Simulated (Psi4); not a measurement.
# SiCNClF2 (SMILES N#C[Si](F)(F)Cl) at M06-2X/cc-pVDZ

What is the vertical ionisation energy of SiCNClF2 at M06-2X/cc-pVDZ? 

The calculation is run with Psi4 1.11.

11 further runs of the same task are left out: 10 that didn't finish, 1 set aside as unsound or not needed.

## Step 1: The system as given

SiCNClF2 has 6 atoms, charge 0, and is taken as a singlet. As SMILES, `N#C[Si](F)(F)Cl`. Geometry: relaxed at PBE0-D4/def2-TZVP.

Bond lengths: N1–C2 1.150 Å, C2–Si3 1.827 Å, Si3–F4 1.567 Å, Si3–F5 1.567 Å, Si3–Cl6 1.998 Å. Angles: N1–C2–Si3 179.1°, C2–Si3–F4 108.2°, C2–Si3–F5 108.2°, C2–Si3–Cl6 110.3°, F4–Si3–F5 108.8°, F4–Si3–Cl6 110.6°, F5–Si3–Cl6 110.6°.

## Step 2: The energy at M06-2X/cc-pVDZ

File run.py:

```python
import psi4

psi4.set_memory('2200 MB')
psi4.set_num_threads(1)
psi4.set_output_file('psi4.out', False)

molecule = psi4.geometry("""
0 1
N      3.63847868    -2.06395887     2.03599093
C      1.94660688    -1.15141013     1.02045211
Si    -0.74530798     0.33391461    -0.54858749
F     -2.81172350    -1.73911495    -0.99720848
F      0.16554001     1.35909103    -3.17285016
Cl    -2.11441456     3.14053585     1.57489775
units au
symmetry c1
""")

psi4.set_options(dict(puream=True, e_convergence=1e-09, d_convergence=1e-08, scf_type='pk', dft_radial_points=99, dft_spherical_points=590))

energy_value = psi4.energy("m06-2x/cc-pVDZ")
print(f'total energy {energy_value:.8f} hartree = {energy_value * 27.211386:.5f} eV')
```

On the command line:

```console
$ python run.py
```

psi4.out:

```text
[...]
  Running in c1 symmetry.
[...]
  Nuclear repulsion =  351.977763021774024
[...]
  Multiplicity = 1
[...]
  Nalpha       = 31
  Nbeta        = 31
[...]
    Number of basis functions: 92
[...]
   @RKS iter   1: -1042.16039761226352   -5.94454e-01   5.62774e-03 DIIS/ADIIS
[...]
   @RKS iter  11: -1042.27294653618333   -1.43245e-11   7.20118e-09 DIIS
[...]
    Orbital Energies [Eh]
    ---------------------
    Doubly Occupied:
       1A   -102.704187     2A    -67.206354     3A    -25.307004
       4A    -25.306966     5A    -14.808631     6A    -10.601777
       7A     -9.852393     8A     -7.572270     9A     -7.567484
      10A     -7.567464    11A     -5.724602    12A     -4.035018
      13A     -4.034322    14A     -4.032858    15A     -1.405716
      16A     -1.384531    17A     -1.047049    18A     -0.980981
      19A     -0.733004    20A     -0.648791    21A     -0.637437
      22A     -0.612190    23A     -0.575856    24A     -0.572860
      25A     -0.559903    26A     -0.515317    27A     -0.467607
      28A     -0.454792    29A     -0.449049    30A     -0.438321
      31A     -0.431088
[...]
  @RKS Final Energy: -1042.27294653618333
   => Energetics <=
    Nuclear Repulsion Energy =            351.9777630217740239
    One-Electron Energy =               -2139.9195204452635153
    Two-Electron Energy =                 784.9339340947784649
    DFT Exchange-Correlation Energy =     -39.2651232074723922
    Empirical Dispersion Energy =           0.0000000000000000
    VV10 Nonlocal Energy =                  0.0000000000000000
    Total Energy =                      -1042.2729465361833263
[...]
 Multipole Moments:
 ------------------------------------------------------------------------------------
     Multipole            Electronic (a.u.)      Nuclear  (a.u.)        Total (a.u.)
 ------------------------------------------------------------------------------------
 L = 1.  Multiply by 2.5417464519 to convert [e a0] to [Debye]
 Dipole X            :         -2.0569752            1.5101730           -0.5468022
 Dipole Y            :          0.9596522           -0.5214814            0.4381708
 Dipole Z            :         -1.4487728            1.3238881           -0.1248847
 Magnitude           :                                                    0.7117461
[...]
```

The script printed:

```text
total energy -1042.27294654 hartree = -28361.69147 eV
```

Run time: 30 s. Hardware: 1 thread of Intel Xeon 6975P-C (Granite Rapids), shared host; peak memory 1.3 GiB.

## Step 3: The doublet cation at the same level

File job.dat:

```
memory 2.2 GB

molecule system {
  1 2
  N      3.63847868    -2.06395887     2.03599093
  C      1.94660688    -1.15141013     1.02045211
  Si    -0.74530798     0.33391461    -0.54858749
  F     -2.81172350    -1.73911495    -0.99720848
  F      0.16554001     1.35909103    -3.17285016
  Cl    -2.11441456     3.14053585     1.57489775
  units bohr
  symmetry c1
  no_reorient
  no_com
}

set reference uks
set puream true
set e_convergence 1e-09
set d_convergence 1e-08
set scf_type pk
set dft_radial_points 99
set dft_spherical_points 590
set maxiter 100

result, w = energy('m06-2x/cc-pVDZ', return_wfn=True)
oeprop(w, 'WIBERG_LOWDIN_INDICES', 'LOWDIN_CHARGES', 'QUADRUPOLE')
print_variables()
```

On the command line:

```console
$ psi4 -n 1 job.dat job.out
```

job.out:

```text
[...]
  Running in c1 symmetry.
[...]
  Nuclear repulsion =  351.977763021774024
[...]
  Multiplicity = 2
[...]
  Nalpha       = 31
  Nbeta        = 30
[...]
    Number of basis functions: 92
[...]
   @UKS iter   1: -1041.61033262369210   -4.43890e-02   6.25621e-03 DIIS/ADIIS
[...]
   @UKS iter  24: -1041.78978628078949   -2.95586e-12   4.90788e-09 DIIS
[...]
   @S^2 Observed:                7.647066778E-01
[...]
    Orbital Energies [Eh]
    ---------------------
    Alpha Occupied:
       1A   -103.009090     2A    -67.429298     3A    -25.501231
       4A    -25.501194     5A    -15.092218     6A    -10.879618
       7A    -10.152487     8A     -7.878799     9A     -7.869748
      10A     -7.864959    11A     -5.947906    12A     -4.257928
      13A     -4.257461    14A     -4.256664    15A     -1.597105
      16A     -1.575211    17A     -1.332389    18A     -1.268738
      19A     -0.959554    20A     -0.860460    21A     -0.827124
      22A     -0.824609    23A     -0.774578    24A     -0.767198
      25A     -0.761275    26A     -0.749720    27A     -0.737107
      28A     -0.722639    29A     -0.710979    30A     -0.707271
      31A     -0.701619
[...]
  @UKS Final Energy: -1041.78978628078949
   => Energetics <=
    Nuclear Repulsion Energy =            351.9777630217740239
    One-Electron Energy =               -2125.0003489694368000
    Two-Electron Energy =                 770.3027616876526054
    DFT Exchange-Correlation Energy =     -39.0699620207792648
    Empirical Dispersion Energy =           0.0000000000000000
    VV10 Nonlocal Energy =                  0.0000000000000000
    Total Energy =                      -1041.7897862807894853
[...]
 Multipole Moments:
 ------------------------------------------------------------------------------------
     Multipole            Electronic (a.u.)      Nuclear  (a.u.)        Total (a.u.)
 ------------------------------------------------------------------------------------
 L = 1.  Multiply by 2.5417464519 to convert [e a0] to [Debye]
 Dipole X            :         32.5786836          -33.0460186           -0.4673350
 Dipole Y            :        -32.0789078           33.2875258            1.2086180
 Dipole Z            :         -0.8600125            1.9371583            1.0771458
 Magnitude           :                                                    1.6850527
 L = 2.  Multiply by 1.3450342976 to convert [e a0^2] to [Debye ang]
 Quadrupole XX       :       -298.2119645          270.5836003          -27.6283642
 Quadrupole XY       :        131.5603568         -136.3525803           -4.7922236
[...]
```

Run time: 52 s. Hardware: 1 thread of Intel Xeon 6975P-C (Granite Rapids), shared host; peak memory 1.3 GiB.

## Step 4: What came out

At M06-2X/cc-pVDZ:

| quantity | value |
| --- | --- |
| singlet SiCNClF2: total energy | -1042.27295 Eh |
| singlet SiCNClF2: dipole moment | 1.81 D |
| singlet SiCNClF2: HOMO energy | -11.73 eV |
| singlet SiCNClF2: LUMO energy | -0.12 eV |
| singlet SiCNClF2: HOMO–LUMO gap | 11.61 eV |
| doublet cation: total energy | -1041.78979 Eh |
| doublet cation: HOMO energy (highest over α and β) | -17.79 eV |
| doublet cation: LUMO energy (lowest over α and β) | -14.59 eV |
| doublet cation: ⟨S²⟩ | 0.765 |
| vertical ionisation energy (to the doublet cation) | 13.147 eV |

What this shows: The vertical ionisation energy comes to 13.15 eV (1269 kJ/mol). The negative HOMO energy of the first species, 11.73 eV, lies 1.42 eV below that difference.
